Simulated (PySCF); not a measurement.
# C₆H₉NS: a tour of settings, part 2 of 2

PySCF 2.14.0. Atoms count from 0. The steps go on from the part before.

## 5. Indirect couplings: BLYP/6-31G in water

Job settings and geometry (Å):

```
{"job": {"kind": "j", "xc": "BLYP", "basis": "6-31G", "solvent": "water"}, "charge": 0, "multiplicity": 1}
C     -1.944454    -1.366921     0.073570
C     -1.503459    -0.123966     0.090834
C     -0.470418     0.412339    -0.851179
C      0.790240     0.887321    -0.124519
S      0.439907     2.308346     1.001437
C      1.405965    -0.220060     0.735067
C      1.806042    -1.335833    -0.083027
N      2.121318    -2.210572    -0.747391
H     -1.584371    -2.087219    -0.643074
H     -2.688514    -1.716080     0.768651
H     -1.873220     0.583715     0.821525
H     -0.180507    -0.362450    -1.565772
H     -0.893057     1.252531    -1.411124
H      1.527052     1.243915    -0.850195
H      0.084173     3.153473     0.037174
H      0.673007    -0.565798     1.470451
H      2.283299     0.159290     1.267663
```

Level: BLYP/6-31G indirect spin-spin coupling, non-relativistic, IEF-PCM water.

The log of the run:

```text
coarse grid: 14784 points
cycle   1  E = -686.6986193160  dE =  8.501e-01  |g| = 5.926e-01  |ddm| = 4.145e+00
cycle   2  E = -686.4913596264  dE =  2.073e-01  |g| = 1.103e+00  |ddm| = 1.961e+00
cycle   3  E = -686.7614707565  dE = -2.701e-01  |g| = 3.778e-01  |ddm| = 1.308e+00
cycle   4  E = -686.7952494320  dE = -3.378e-02  |g| = 3.540e-02  |ddm| = 3.585e-01
cycle   5  E = -686.7955337454  dE = -2.843e-04  |g| = 1.548e-02  |ddm| = 7.620e-02
cycle   6  E = -686.7955971991  dE = -6.345e-05  |g| = 4.613e-03  |ddm| = 2.433e-02
cycle   7  E = -686.7956025533  dE = -5.354e-06  |g| = 1.404e-03  |ddm| = 6.800e-03
final grid: 138336 points
cycle   8  E = -686.6974999661  dE = -2.057e-05  |g| = 8.312e-03  |ddm| = 3.422e-02
cycle   9  E = -686.6974801542  dE =  1.981e-05  |g| = 1.179e-02  |ddm| = 2.187e-02
cycle  10  E = -686.6975177748  dE = -3.762e-05  |g| = 2.355e-03  |ddm| = 1.354e-02
cycle  11  E = -686.6975192142  dE = -1.439e-06  |g| = 4.571e-04  |ddm| = 2.453e-03
cycle  12  E = -686.6975192563  dE = -4.210e-08  |g| = 2.292e-04  |ddm| = 6.056e-04
cycle  13  E = -686.6975192677  dE = -1.138e-08  |g| = 6.784e-05  |ddm| = 2.505e-04
cycle  14  E = -686.6975192688  dE = -1.082e-09  |g| = 1.764e-05  |ddm| = 8.813e-05
cycle  15  E = -686.6975192688  dE = -7.935e-11  |g| = 3.772e-06  |ddm| = 2.411e-05
converged SCF energy = -686.6975192688

Indirect spin-spin couplings (Hz)
  i      j    bonds     total        FC       PSO       DSO        SD
  0 C    1 C    1     80.723    88.770    -8.219     0.172         -
  0 C    2 C    2     -0.203     0.086    -0.266    -0.024         -
  0 C    3 C    3      4.724     4.687     0.069    -0.031         -
  0 C    8 H    1    164.193   163.046     0.373     0.774         -
  0 C    9 H    1    163.824   162.674     0.432     0.718         -
  0 C   10 H    2     -1.307     0.464    -1.306    -0.465         -
  0 C   11 H    3      5.850     6.087    -0.334     0.098         -
  0 C   12 H    3      7.416     7.708     0.057    -0.348         -
  0 C   15 H    5      0.288     0.057    -0.019     0.251         -
  1 C    2 C    1     53.087    54.022    -1.190     0.254         -
  1 C    3 C    2     -3.761    -3.687    -0.141     0.067         -
  1 C    4 S    3      0.890     0.980    -0.098     0.008         -
  1 C    5 C    3      1.357     1.326    -0.029     0.060         -
  1 C    8 H    2     -4.155    -2.137    -1.582    -0.436         -
  1 C    9 H    2     -2.716    -0.758    -1.486    -0.471         -
  1 C   10 H    1    163.961   162.701     0.180     1.080         -
  1 C   11 H    2     -3.357    -3.073    -0.265    -0.018         -
  1 C   12 H    2     -7.629    -7.626    -0.007     0.003         -
  1 C   13 H    3      5.785     5.972     0.159    -0.345         -
  1 C   14 H    4     -0.323    -0.249    -0.035    -0.038         -
  1 C   15 H    4      0.454    -0.028    -0.029     0.512         -
  2 C    3 C    1     42.016    42.357    -0.626     0.285         -
  2 C    4 S    2      0.106     0.374    -0.273     0.005         -
  2 C    5 C    2     -0.886    -0.838    -0.099     0.050         -
  2 C    6 C    3      0.878     0.832    -0.020     0.067         -
  2 C    8 H    3      7.123     7.192    -0.153     0.084         -
  2 C    9 H    3     10.876    11.220     0.082    -0.426         -
  2 C   10 H    2      3.048     3.142    -0.005    -0.088         -
  2 C   11 H    1    153.060   151.145     0.773     1.143         -
  2 C   12 H    1    155.542   153.599     0.846     1.097         -
  2 C   13 H    2     -0.779    -0.820    -0.003     0.044         -
  2 C   14 H    3      0.817     0.668    -0.008     0.157         -
  2 C   15 H    3      2.612     2.483    -0.007     0.136         -
  2 C   16 H    3      6.858     7.049     0.176    -0.366         -
  3 C    4 S    1     -7.801    -9.379     1.530     0.048         -
  3 C    5 C    1     47.323    47.397    -0.363     0.289         -
  3 C    6 C    2     -1.978    -2.013    -0.051     0.087         -
  3 C    7 N    3     -1.109    -1.101     0.027     0.017    -0.053
  3 C    8 H    4     -1.689    -1.674     0.062    -0.078         -
  3 C    9 H    4     -1.719    -1.587     0.098    -0.230         -
  3 C   10 H    3      2.450     2.356    -0.030     0.124         -
  3 C   11 H    2      0.514     0.272     0.111     0.131         -
  3 C   12 H    2     -5.313    -5.435     0.024     0.098         -
  3 C   13 H    1    172.885   171.394     0.218     1.273         -
  3 C   14 H    2     -0.336    -0.677     0.250     0.092         -
  3 C   15 H    2     -5.827    -6.020     0.070     0.124         -
  3 C   16 H    2     -4.647    -4.783     0.062     0.074         -
  4 S    5 C    2      8.735     8.735    -0.010     0.009         -
  4 S    6 C    3      4.335     4.276     0.070    -0.011         -
  4 S   10 H    4      0.172     0.129    -0.036     0.078         -
  4 S   11 H    3      1.876     2.069    -0.087    -0.107         -
  4 S   12 H    3      0.622     0.490     0.117     0.015         -
  4 S   13 H    2      0.237     0.320    -0.065    -0.018         -
  4 S   14 H    1     28.685    25.448     3.102     0.135         -
  4 S   15 H    3      1.145     0.927     0.193     0.025         -
  4 S   16 H    3      1.613     1.397     0.186     0.030         -
  5 C    6 C    1     71.389    72.756    -1.653     0.287         -
  5 C    7 N    2      3.871     3.476     0.412     0.058    -0.075
  5 C   11 H    3      1.805     1.683     0.020     0.101         -
  5 C   12 H    3      6.934     7.116     0.180    -0.362         -
  5 C   13 H    2     -3.200    -3.297     0.052     0.045         -
  5 C   14 H    3     12.029    12.376     0.093    -0.440         -
  5 C   15 H    1    167.112   165.277     0.693     1.143         -
  5 C   16 H    1    164.843   162.960     0.805     1.078         -
  6 C    7 N    1    -12.102    -9.454     1.593    -0.041    -4.201
  6 C   12 H    4     -0.185    -0.084     0.107    -0.207         -
  6 C   13 H    3      2.756     2.591    -0.065     0.230         -
  6 C   14 H    4      2.900     3.046     0.098    -0.244         -
  6 C   15 H    2     -7.781    -7.794    -0.079     0.091         -
  6 C   16 H    2     -8.063    -8.044    -0.068     0.049         -
  7 N   13 H    4      0.168     0.080     0.076     0.041    -0.029
  7 N   15 H    3     -2.015    -2.102    -0.125     0.170     0.042
  7 N   16 H    3     -2.035    -2.130    -0.127     0.179     0.043
  8 H    9 H    2     -3.002    -1.206     1.434    -3.230         -
  8 H   10 H    3     16.130    18.617     0.569    -3.057         -
  8 H   11 H    4      0.485    -0.499    -0.945     1.929         -
  8 H   12 H    4     -3.138    -2.481     0.333    -0.990         -
  8 H   14 H    6     -0.599    -0.043     0.319    -0.875         -
  8 H   15 H    6      0.245     0.089    -0.191     0.346         -
  8 H   16 H    6     -0.524     0.023     0.416    -0.963         -
  9 H   10 H    3     11.413    12.106    -0.254    -0.439         -
  9 H   11 H    4     -1.220    -0.142     0.428    -1.505         -
  9 H   12 H    4     -3.009    -2.022     0.536    -1.523         -
  9 H   13 H    5     -0.237     0.543     0.551    -1.330         -
  9 H   14 H    6     -0.602    -0.033     0.270    -0.839         -
  9 H   15 H    6      0.202     0.058    -0.148     0.292         -
  9 H   16 H    6     -0.525     0.011     0.396    -0.933         -
 10 H   11 H    3      9.339    10.925     0.944    -2.530         -
 10 H   12 H    3      3.713     3.756     0.120    -0.163         -
 10 H   13 H    4     -1.386    -0.534     0.664    -1.516         -
 10 H   14 H    5      0.162     0.161    -0.198     0.198         -
 10 H   15 H    5      0.776     0.026    -0.438     1.188         -
 10 H   16 H    5     -0.480    -0.033     0.401    -0.848         -
 11 H   12 H    2    -17.506   -16.756     0.821    -1.571         -
 11 H   13 H    3      3.218     2.980    -0.132     0.371         -
 11 H   14 H    4     -0.703    -0.191     0.439    -0.950         -
 11 H   15 H    4     -0.418    -0.224     0.185    -0.379         -
 11 H   16 H    4     -1.048    -0.267     0.654    -1.434         -
 12 H   13 H    3      3.947     3.796     0.001     0.150         -
 12 H   14 H    4      1.220    -0.190    -0.651     2.060         -
 12 H   15 H    4     -1.125    -0.369     0.676    -1.433         -
 12 H   16 H    4      0.527     1.415     0.794    -1.683         -
 13 H   14 H    3      4.291     3.844    -0.239     0.686         -
 13 H   15 H    3     12.202    13.577     1.033    -2.408         -
 13 H   16 H    3      3.540     3.386     0.048     0.106         -
 14 H   15 H    4     -1.514     0.006     0.381    -1.901         -
 14 H   16 H    4     -0.774     0.673     0.315    -1.762         -
 15 H   16 H    2    -20.600   -19.933     0.926    -1.593         -
```

Run time: 13 s. Hardware: 1 thread of Arm Neoverse V2, shared host; peak memory 0.62 GiB.

The basis is not made for couplings: without tight functions at the nuclei these values are rough.

This run: J(C3,H13) 172.9 Hz, J(C5,H15) 167.1 Hz, J(C5,H16) 164.8 Hz.

## 6. Shielding tensors: BHandHLYP/pcSseg-1

Job settings and geometry (Å):

```
{"job": {"kind": "nmr", "xc": "BHandHLYP", "basis": "pcSseg-1", "pop": false, "scf": {"max_cycle": 67}}, "charge": 0, "multiplicity": 1}
C     -2.138899    -1.503613     0.080927
C     -1.653805    -0.136363     0.099917
C     -0.517460     0.453573    -0.936297
C      0.869264     0.976053    -0.136971
S      0.483898     2.539181     1.101581
C      1.546562    -0.242066     0.808574
C      1.986646    -1.469416    -0.091330
N      2.333450    -2.431629    -0.822130
H     -1.742808    -2.295941    -0.707381
H     -2.957365    -1.887688     0.845516
H     -2.060542     0.642086     0.903678
H     -0.198558    -0.398695    -1.722349
H     -0.982363     1.377784    -1.552236
H      1.679757     1.368307    -0.935215
H      0.092590     3.468820     0.040891
H      0.740308    -0.622378     1.617496
H      2.511629     0.175219     1.394429
```

With the program's defaults for keys left out, this is: GIAO BHandHLYP/pcSseg-1 NMR shielding, non-relativistic, gas phase.

The log of the run:

```text
final grid: 138336 points
cycle   1  E = -686.4507074728  dE = -4.002e-01  |g| = 5.873e-01  |ddm| = 3.421e+00
cycle   2  E = -686.2544035643  dE =  1.963e-01  |g| = 1.139e+00  |ddm| = 1.236e+00
cycle   3  E = -686.5569787210  dE = -3.026e-01  |g| = 1.026e-01  |ddm| = 7.888e-01
cycle   4  E = -686.5585443742  dE = -1.566e-03  |g| = 7.698e-02  |ddm| = 1.627e-01
cycle   5  E = -686.5600073591  dE = -1.463e-03  |g| = 1.391e-02  |ddm| = 7.164e-02
cycle   6  E = -686.5600588140  dE = -5.145e-05  |g| = 4.782e-03  |ddm| = 1.714e-02
cycle   7  E = -686.5600642035  dE = -5.389e-06  |g| = 2.010e-03  |ddm| = 5.529e-03
cycle   8  E = -686.5600651666  dE = -9.631e-07  |g| = 7.458e-04  |ddm| = 1.898e-03
cycle   9  E = -686.5600653062  dE = -1.396e-07  |g| = 1.835e-04  |ddm| = 7.213e-04
cycle  10  E = -686.5600653144  dE = -8.195e-09  |g| = 4.793e-05  |ddm| = 2.148e-04
cycle  11  E = -686.5600653150  dE = -5.989e-10  |g| = 1.468e-05  |ddm| = 5.693e-05
converged SCF energy = -686.5600653150

GIAO shielding tensors (ppm)
atom      isotropic    diamagn.    paramagn.     s11        s22        s33       span
  0 C       22.950     254.299    -231.349   -117.226     50.608    135.468    252.694
  1 C        8.010     256.389    -248.379   -133.865     23.729    134.166    268.030
  2 C      109.999     247.307    -137.307     97.577    108.076    124.345     26.767
  3 C       96.396     247.140    -150.745     70.364    101.859    116.964     46.600
  4 S      372.661    1054.586    -681.926    129.233    328.463    660.286    531.052
  5 C      128.776     247.600    -118.825    107.795    126.987    151.546     43.751
  6 C       31.824     259.850    -228.026   -101.112    -98.009    294.592    395.704
  7 N     -117.588     335.971    -453.559   -323.827   -314.709    285.771    609.598
  8 H       23.395      29.269      -5.874     19.426     23.054     27.704      8.279
  9 H       23.499      26.111      -2.612     20.175     22.920     27.402      7.227
 10 H       22.735      28.492      -5.757     19.371     21.742     27.092      7.720
 11 H       25.804      31.075      -5.271     23.607     24.647     29.157      5.550
 12 H       26.453      29.161      -2.709     23.293     25.526     30.539      7.246
 13 H       25.188      29.113      -3.924     21.643     25.140     28.783      7.141
 14 H       26.858      27.492      -0.634     21.107     24.739     34.727     13.620
 15 H       26.034      27.651      -1.617     23.908     25.738     28.456      4.548
 16 H       26.242      24.674       1.567     21.429     26.505     30.791      9.361
```

Wall time 28 s (1 thread of Arm Neoverse V2, shared host); peak memory 0.95 GiB.

All coordinates were scaled by 1.1, so these values belong to a distorted geometry and are kept out of the summary. Its HOMO lies at -8.35 eV, against -9.25 eV in step 3 (wB97X-D/pcseg-1), a different level, so the two don't compare directly.

## 7. Comparing the runs: spin-spin couplings

Couplings (Hz), with basis size and wall time:

```tsv
run	C3–H13	C0–H9	C0–H8	C1–H10	C5–H15	C5–H16	C2–H12	functions	time
PBE0/pcseg-1	155.5	160.6	158.0	156.0	148.5	147.9	144.1	161	39 s
BLYP/6-31G in water	172.9	163.8	164.2	164.0	167.1	164.8	155.5	94	13 s
```

## 8. Outcome

What follows sums up all 2 parts.

```
                                    quantity                                                     value
largest coupling of the table (PBE0/pcseg-1)                                   1J(C,H) C0–H9, 160.6 Hz
    13C shifts against TMS (wB97X-D/pcseg-1)                 138.8, 127.1, 118.6, 45.2, 42.5, 22.9 ppm
     1H shifts against TMS (wB97X-D/pcseg-1)  6.59, 5.87, 5.67, 3.33, 2.83, 2.34, 2.28, 2.27, 1.88 ppm
    15N shifts against NH3 (wB97X-D/pcseg-1)                                                 277.9 ppm
           shieldings of S (wB97X-D/pcseg-1)                                              S4 559.3 ppm
    range of J(C3,H13), mean over like pairs                                         155.5 to 172.9 Hz
               property runs in this session           5, of which 0 failed and 2 gave unsound results
```

**Reading.** Single values in the summary come from the first sound run of each kind (PBE0/pcseg-1; wB97X-D/pcseg-1), which need not be the best level. In the run at PBE0/pcseg-1, the largest coupling of the table is C0–H9, 160.6 Hz, of which the Fermi-contact term gives 160.0 Hz. Couplings across rotatable bonds belong to this one conformer; where others are populated, the observed values are averages. The coupling C3–H13, as a mean over pairs of its kind, runs from 155.5 Hz (PBE0/pcseg-1) to 172.9 Hz (BLYP/6-31G in water). Couplings from bases without tight functions are rough.
